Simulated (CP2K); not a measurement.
**CH2BNO (BH2(NCO)): MNDO**

Aim: the energy difference between two shapes of CH2BNO (BH2(NCO)) at MNDO, from 2 runs. 

The results are computed with CP2K 2026.2.

1 further run of the same task is left out (set aside as unsound or not needed).

### Step 1. Starting point

The species is CH2BNO (6 atoms), meant as a singlet with charge 0. SMILES: `[H]B([H])N=C=O`. The coordinates come from a GFN2-xTB relaxation.

Bond lengths: B1–N4 1.385 Å, N4–C5 1.187 Å, C5–O6 1.156 Å, B1–H2 1.170 Å, B1–H3 1.170 Å. Angles: B1–N4–C5 177.1°, N4–C5–O6 179.4°, H2–B1–N4 118.5°, H3–B1–N4 118.2°, H2–B1–H3 123.3°.

### Step 2. Energy and forces at MNDO

File job.inp:

```
&FORCE_EVAL
  METHOD QUICKSTEP
  &DFT
    # Quickstep
    &QS
      METHOD MNDO
      EPS_DEFAULT 1.0E-10
      &SE
        &COULOMB
          CUTOFF [angstrom] 50
          RC_RANGE [angstrom] 0
        &END
        &EXCHANGE
          CUTOFF [angstrom] 50
          RC_RANGE [angstrom] 0
        &END
      &END
    &END
    # no periodic images
    &POISSON
      PERIODIC NONE
      POISSON_SOLVER ANALYTIC
    &END
    &SCF
      SCF_GUESS ATOMIC
      EPS_SCF 1.0E-07
      MAX_SCF 150
      ADDED_MOS 4
      &DIAGONALIZATION
        ALGORITHM STANDARD
      &END
      &MIXING
        METHOD DIRECT_P_MIXING
        ALPHA 0.4
      &END
    &END
    &PRINT
      &MOMENTS
        PERIODIC F
        REFERENCE COM
        MAX_MOMENT 1
      &END
      &MO ON
        ENERGIES T
        OCCUPATION_NUMBERS T
        NDIGITS 6
        &EACH
          QS_SCF 0
        &END
        ADD_LAST NUMERIC
      &END
      &HIRSHFELD OFF
      &END
    &END
  &END
  &SUBSYS
    # vacuum box
    &CELL
      ABC 11 12.2 8.1
      PERIODIC NONE
    &END
    &COORD
      B      0.548890     0.947870     0.000480
      H      1.716300     0.899820     0.062110
      H     -0.051350     1.951300    -0.035600
      N     -0.160020    -0.241430    -0.031680
      C     -0.739440    -1.277440    -0.009790
      O     -1.314390    -2.280120     0.014470
    &END
    &TOPOLOGY
      &CENTER_COORDINATES
      &END
    &END
  &END
  # extra output
  &PRINT
    &FORCES ON
    &END
  &END
&END

&GLOBAL
  PROJECT job
  RUN_TYPE ENERGY_FORCE
  PRINT_LEVEL MEDIUM
&END
```

Command:

```sh
$ OMP_NUM_THREADS=1 cp2k.psmp job.inp > job.out
```

What it wrote:

```text
CP2K| version string:                                       CP2K version 2026.2
[...]
 GLOBAL| Method name                                                        CP2K
[...]
 GLOBAL| Run type                                                   ENERGY_FORCE
[...]
                             - Atoms:                                          6
[...]
                             - Spherical basis functions:                     18
[...]
 Number of electrons:                                                         20
[...]
     1 P_Mix/Diag. 0.40E+00    0.0     0.67602795       -21.7544886970 -2.18E+01
[...]
    17 DIIS/Diag.  0.52E-07    0.0     0.00000006       -27.7586679587 -3.59E-13
  *** SCF run converged in    17 steps ***
  Core-core repulsion energy [eV]:                           1046.07030008301354
  Core Hamiltonian energy [eV]:                             -1215.34892587974650
  Two-electron integral energy [eV]:                        -1172.14628674818027
  Electronic energy [eV]:                                   -1801.42206925383675
  Total energy [eV]:                                         -755.35176917082310
  Atomic reference energy [eV]:                               754.36039329612004
  Heat of formation [kcal/mol]:                               -22.86167258930601
[...]
 SE_DIPOLE| Moment [Debye]         -0.34046831      -0.52318521      -0.01605279
 SE_DIPOLE| Derivative [a.u.]       0.00000000       0.00000000       0.00000000
 ENERGY| Total FORCE_EVAL ( QS ) energy [hartree]            -27.758667958698094
 FORCES| Atomic forces [hartree/bohr]
 FORCES|   Atom     x               y               z               |f|
 FORCES|      1  2.18980028E-03  3.34729505E-03  8.72738352E-05   4.00090317E-03
 FORCES|      2 -1.19007957E-03  3.17560935E-04 -2.07770933E-04   1.24912093E-03
 FORCES|      3  8.74968849E-04 -9.05950542E-04 -1.13395321E-04   1.26458506E-03
 FORCES|      4  2.87252204E-02  5.25596237E-02 -1.06147172E-03   5.99064191E-02
 FORCES|      5  1.59156949E-02  2.57037631E-02 -1.26836413E-05   3.02323162E-02
 FORCES|      6 -4.65156048E-02 -8.10222922E-02  1.30804778E-03   9.34345992E-02
 FORCES| Sum     1.52655666E-16  6.93889390E-16 -1.90819582E-17
 FORCES| Total atomic force                                       7.10739305E-16
[...]
```

Run time: 0.22 s. Hardware: 1 thread of Arm Neoverse V2, shared host.

### Step 3. The distorted shape at the same level

File run.inp:

```
&GLOBAL
 PROJECT_NAME run
 RUN_TYPE ENERGY_FORCE
 PRINT_LEVEL MEDIUM
&END GLOBAL
&FORCE_EVAL
 METHOD QUICKSTEP
 &DFT
  &QS
   METHOD MNDO
   EPS_DEFAULT 1.0E-10
   &SE
    &COULOMB
     CUTOFF [angstrom] 50
     RC_RANGE [angstrom] 0
    &END COULOMB
    &EXCHANGE
     CUTOFF [angstrom] 50
     RC_RANGE [angstrom] 0
    &END EXCHANGE
   &END SE
  &END QS
  &POISSON
   PERIODIC NONE
   POISSON_SOLVER ANALYTIC
  &END POISSON
  &SCF
   SCF_GUESS ATOMIC
   EPS_SCF 1.0E-07
   MAX_SCF 150
   ADDED_MOS 4
   &DIAGONALIZATION
    ALGORITHM STANDARD
   &END DIAGONALIZATION
   &MIXING
    METHOD DIRECT_P_MIXING
    ALPHA 0.4
   &END MIXING
  &END SCF
  &PRINT
   &MOMENTS
    PERIODIC F
    REFERENCE COM
    MAX_MOMENT 1
   &END MOMENTS
   &MO ON
    ENERGIES T
    OCCUPATION_NUMBERS T
    NDIGITS 6
    &EACH
     QS_SCF 0
    &END EACH
    ADD_LAST NUMERIC
   &END MO
   &HIRSHFELD OFF
   &END HIRSHFELD
  &END PRINT
 &END DFT
 &SUBSYS
  &CELL
   ABC 11.1 12 8.3
   PERIODIC NONE
  &END CELL
  &COORD
   B      0.616402     0.916291     0.048779
   H      1.826377     0.898316     0.159372
   H     -0.113721     1.868293    -0.068831
   N     -0.348573    -0.219044     0.068073
   C     -0.748612    -1.288018    -0.128568
   O     -1.263565    -2.175325    -0.049756
  &END COORD
  &TOPOLOGY
   &CENTER_COORDINATES
   &END CENTER_COORDINATES
  &END TOPOLOGY
 &END SUBSYS
 &PRINT
  &FORCES ON
  &END FORCES
 &END PRINT
&END FORCE_EVAL
```

Command:

```sh
$ OMP_NUM_THREADS=1 cp2k.psmp run.inp > run.out
```

What it wrote:

```text
CP2K| version string:                                       CP2K version 2026.2
[...]
 GLOBAL| Method name                                                        CP2K
[...]
 GLOBAL| Run type                                                   ENERGY_FORCE
[...]
                             - Atoms:                                          6
[...]
                             - Spherical basis functions:                     18
[...]
 Number of electrons:                                                         20
[...]
     1 P_Mix/Diag. 0.40E+00    0.0     0.66715086       -21.4835123789 -2.15E+01
[...]
    19 DIIS/Diag.  0.54E-07    0.0     0.00000009       -27.6498756289 -1.21E-13
  *** SCF run converged in    19 steps ***
  Core-core repulsion energy [eV]:                           1076.11418322310828
  Core Hamiltonian energy [eV]:                             -1220.75836137036504
  Two-electron integral energy [eV]:                        -1215.49440235335373
  Electronic energy [eV]:                                   -1828.50556254704202
  Total energy [eV]:                                         -752.39137932393362
  Atomic reference energy [eV]:                               754.36039329612004
  Heat of formation [kcal/mol]:                                45.40654448483462
[...]
 SE_DIPOLE| Moment [Debye]         -1.19942406       0.04304249       0.57612743
 SE_DIPOLE| Derivative [a.u.]       0.00000000       0.00000000       0.00000000
 ENERGY| Total FORCE_EVAL ( QS ) energy [hartree]            -27.649875628896154
 FORCES| Atomic forces [hartree/bohr]
 FORCES|   Atom     x               y               z               |f|
 FORCES|      1 -5.43960099E-02 -2.94694535E-02 -2.73249092E-03   6.19260937E-02
 FORCES|      2 -3.15336431E-02 -7.89480989E-03 -2.92188983E-03   3.26379550E-02
 FORCES|      3  2.57051903E-02 -2.38511708E-03  3.56081843E-03   2.60600273E-02
 FORCES|      4  1.33573233E-01  2.28041931E-01  1.66859987E-02   2.64808145E-01
 FORCES|      5  2.38053614E-01  3.59766330E-01 -4.01278355E-02   4.33256943E-01
 FORCES|      6 -3.11402385E-01 -5.48058880E-01  2.55353991E-02   6.30866102E-01
 FORCES| Sum     5.55111512E-16 -4.44089210E-16  3.46944695E-18
 FORCES| Total atomic force                                       7.10898062E-16
[...]
```

Run time: 0.22 s. Hardware: 1 thread of Arm Neoverse V2, shared host.

### Step 4. Results

At MNDO:

| quantity | value |
| --- | --- |
| first shape: total energy | -27.75867 Eh |
| first shape: dipole moment | 0.62 D |
| first shape: HOMO energy | -10.71 eV |
| first shape: LUMO energy | 0.36 eV |
| first shape: HOMO–LUMO gap | 11.08 eV |
| first shape: heat of formation at this unrelaxed shape | -22.9 kcal/mol |
| first shape: largest force on an atom | 4.805 eV/Å |
| distorted shape: total energy | -27.64988 Eh |
| distorted shape: dipole moment | 1.33 D |
| distorted shape: HOMO energy | -10.65 eV |
| distorted shape: LUMO energy | 0.86 eV |
| distorted shape: HOMO–LUMO gap | 11.51 eV |
| distorted shape: heat of formation at this unrelaxed shape | 45.4 kcal/mol |
| distorted shape: largest force on an atom | 32.440 eV/Å |
| energy change with the atoms displaced | 2.960 eV |

With the atoms displaced the energy rises by 2.96 eV (68 kcal/mol). The first shape isn't relaxed at this level, so the change isn't measured from a minimum. The largest force (first shape) is 4.80 eV/Å: the shape isn't a stationary point for this species at this level.
